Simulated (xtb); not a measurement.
# C2H4GaNO (SMILES O[C]1([GaH2])C=N1) at GFN1-xTB

What is the energy change on altering one bond length of C2H4GaNO at GFN1-xTB? 

Program for the calculation: xtb 6.7.1.

19 further runs of the same task are left out: 19 set aside as unsound or not needed.

**1. The molecule**

C2H4GaNO has 9 atoms, charge 0, and is taken as a singlet. SMILES: `O[C]1([GaH2])C=N1`. Geometry: a GFN2-xTB relaxation, a rough one for these elements and not checked as a minimum. This is one conformer, not always the lowest.

Bond lengths: O1–C2 1.503 Å, C2–Ga3 1.981 Å, C2–C4 1.441 Å, C2–N5 1.488 Å, C4–N5 1.260 Å, O1–H6 0.968 Å, Ga3–H7 1.546 Å, Ga3–H8 1.552 Å, C4–H9 1.065 Å. Some angles: O1–C2–Ga3 71.2°, O1–C2–C4 115.9°, O1–C2–N5 113.3°, Ga3–C2–C4 161.6°, Ga3–C2–N5 144.3°, C4–C2–N5 50.9°, C2–C4–N5 66.5°, C2–N5–C4 62.6°, C2–O1–H6 112.5°, C2–Ga3–H7 119.1°.

**2. Energy and gradient at GFN1-xTB**

Input file struc.tmol:

```
$coord
      0.155713432669      0.169508433379      2.086125360758  o
     -0.567333577135      0.142447555274     -0.661328554574  c
      3.151836408741     -0.194660688098     -0.390757568050  ga
     -3.178897286845     -0.409106808720     -1.199050123336  c
     -2.661490273923      1.913328803922     -1.279306791849  n
     -1.192870718909      0.782648971775      3.158620525528  h
      4.794594226139      2.218973107319     -0.298482241385  h
      4.205528798571     -2.912748259453     -0.066896304812  h
     -4.707081009308     -1.710391115399     -1.348924302280  h
$end
```

Command:

```bash
xtb struc.tmol -u 0 --grad --json --gfn 1 > run.log 2> xtb.err
```

Output:

```text
* xtb version 6.7.1
[...]
          :  # basis functions                  34          :
[...]
          :  # electrons                        26          :
[...]
          :  Hamiltonian                  GFN1-xTB          :
[...]
          :  net charge                          0          :
          :  unpaired electrons                  0          :
[...]
   *** convergence criteria satisfied after 10 iterations ***
[...]
         ::                     SUMMARY                     ::
         :::::::::::::::::::::::::::::::::::::::::::::::::::::
         :: total energy             -15.498245076492 Eh    ::
         :: gradient norm              0.021163988254 Eh/a0 ::
         :: HOMO-LUMO gap              3.668209139722 eV    ::
         ::.................................................::
         :: SCC energy               -15.632368390103 Eh    ::
         :: -> electrostatic           0.050775960329 Eh    ::
         :: repulsion energy           0.136726461057 Eh    ::
         :: dispersion energy         -0.002603147446 Eh    ::
         :: halogen bond corr.         0.000000000000 Eh    ::
         :: add. restraining           0.000000000000 Eh    ::
         :: total charge               0.000000000000 e     ::
         :::::::::::::::::::::::::::::::::::::::::::::::::::::
[...]
        13        2.0000           -0.4097283             -11.1493 (HOMO)
        14                         -0.2749241              -7.4811 (LUMO)
[...]
     #   Z sym  total        # sym  WBO       # sym  WBO       # sym  WBO
 ---------------------------------------------------------------------------
     1   8 o    2.165 --     6 h    0.848     2 c    0.812     3 ga   0.424
     2   6 c    3.564 --     4 c    0.983     5 n    0.929     1 o    0.812
                             3 ga   0.746
     3  31 ga   3.050 --     7 h    0.885     8 h    0.884     2 c    0.746
                             1 o    0.424
     4   6 c    3.922 --     5 n    1.919     2 c    0.983     9 h    0.962
     5   7 n    3.002 --     4 c    1.919     2 c    0.929
     6   1 h    0.885 --     1 o    0.848
     7   1 h    0.992 --     3 ga   0.885
     8   1 h    0.990 --     3 ga   0.884
     9   1 h    1.005 --     4 c    0.962
 ---------------------------------------------------------------------------
[...]
          | TOTAL ENERGY              -15.498245076492 Eh   |
          | GRADIENT NORM               0.021163988254 Eh/α |
          | HOMO-LUMO GAP               3.668209139722 eV   |
           -------------------------------------------------
[...]
```

Standard error:

```text
normal termination of xtb
```

Run time: 0.034 s. Hardware: 1 thread of Intel Xeon 6975P-C (Granite Rapids), shared host.

**3. The distorted shape**

Input file detailed.inp:

```
$chrg 0
$spin 0
$end
```

Input file struc.tmol:

```
$coord
      0.384992013644      0.364743598219      2.108611211915  o
     -0.338054996160      0.337682720114     -0.638842703417  c
      3.381114989716      0.000574476742     -0.368271716893  ga
     -2.949618705871     -0.213871643881     -1.176564272179  c
     -2.432211692948      2.108563968762     -1.256820940692  n
     -0.963592137934      0.977884136615      3.181106376685  h
      5.023872807114      2.414208272159     -0.275996390228  h
      4.434807379546     -2.717513094614     -0.044410453655  h
     -4.707081009308     -1.710391115399     -1.348924302280  h
$end
```

Command:

```bash
xtb struc.tmol --gfn 1 --grad --input detailed.inp > xtb.out 2> xtb.err
```

Output:

```text
* xtb version 6.7.1
[...]
          :  # basis functions                  34          :
[...]
          :  # electrons                        26          :
[...]
          :  Hamiltonian                  GFN1-xTB          :
[...]
          :  net charge                          0          :
          :  unpaired electrons                  0          :
[...]
   *** convergence criteria satisfied after 10 iterations ***
[...]
         ::                     SUMMARY                     ::
         :::::::::::::::::::::::::::::::::::::::::::::::::::::
         :: total energy             -15.487353151438 Eh    ::
         :: gradient norm              0.090518098189 Eh/a0 ::
         :: HOMO-LUMO gap              3.696018267114 eV    ::
         ::.................................................::
         :: SCC energy               -15.607086816112 Eh    ::
         :: -> electrostatic           0.050411287463 Eh    ::
         :: repulsion energy           0.122327948695 Eh    ::
         :: dispersion energy         -0.002594284020 Eh    ::
         :: halogen bond corr.         0.000000000000 Eh    ::
         :: add. restraining           0.000000000000 Eh    ::
         :: total charge               0.000000000000 e     ::
         :::::::::::::::::::::::::::::::::::::::::::::::::::::
[...]
        13        2.0000           -0.4101055             -11.1595 (HOMO)
        14                         -0.2742793              -7.4635 (LUMO)
[...]
     #   Z sym  total        # sym  WBO       # sym  WBO       # sym  WBO
 ---------------------------------------------------------------------------
     1   8 o    2.166 --     6 h    0.848     2 c    0.813     3 ga   0.423
     2   6 c    3.566 --     4 c    0.984     5 n    0.923     1 o    0.813
                             3 ga   0.743
     3  31 ga   3.054 --     7 h    0.885     8 h    0.884     2 c    0.743
                             1 o    0.423
     4   6 c    3.909 --     5 n    1.922     2 c    0.984     9 h    0.940
     5   7 n    3.004 --     4 c    1.922     2 c    0.923
     6   1 h    0.885 --     1 o    0.848
     7   1 h    0.992 --     3 ga   0.885
     8   1 h    0.990 --     3 ga   0.884
     9   1 h    1.003 --     4 c    0.940
 ---------------------------------------------------------------------------
[...]
          | TOTAL ENERGY              -15.487353151438 Eh   |
          | GRADIENT NORM               0.090518098189 Eh/α |
          | HOMO-LUMO GAP               3.696018267114 eV   |
           -------------------------------------------------
[...]
```

Standard error:

```text
normal termination of xtb
```

Run time: 0.03 s. Hardware: 1 thread of Intel Xeon 6975P-C (Granite Rapids), shared host.

**4. Summary of results**

At GFN1-xTB:

| quantity | value |
| --- | --- |
| first shape: total energy | -15.49825 Eh |
| first shape: dipole moment | 2.83 D |
| first shape: HOMO energy | -11.15 eV |
| first shape: LUMO energy | -7.48 eV |
| first shape: HOMO–LUMO gap | 3.67 eV |
| first shape: dispersion energy | -6.83 kJ/mol |
| first shape: largest force on an atom | 0.707 eV/Å |
| distorted shape: total energy | -15.48735 Eh |
| distorted shape: dipole moment | 2.76 D |
| distorted shape: HOMO energy | -11.16 eV |
| distorted shape: LUMO energy | -7.46 eV |
| distorted shape: HOMO–LUMO gap | 3.70 eV |
| distorted shape: dispersion energy | -6.81 kJ/mol |
| distorted shape: largest force on an atom | 3.360 eV/Å |
| energy change with the C4–H9 bond stretched from 1.065 to 1.225 Å | 0.296 eV |

**Reading.** With the C4–H9 bond stretched from 1.065 to 1.225 Å the energy rises by 0.30 eV (28.6 kJ/mol). The first shape isn't relaxed at this level, so the change isn't measured from a minimum. The largest force (first shape) is 0.71 eV/Å: the shape isn't a stationary point for this species at this level. Mulliken charges (first shape) run from -0.51 on O1 to +0.36 on Ga3. Mulliken charges (distorted shape) run from -0.51 on O1 to +0.36 on Ga3.
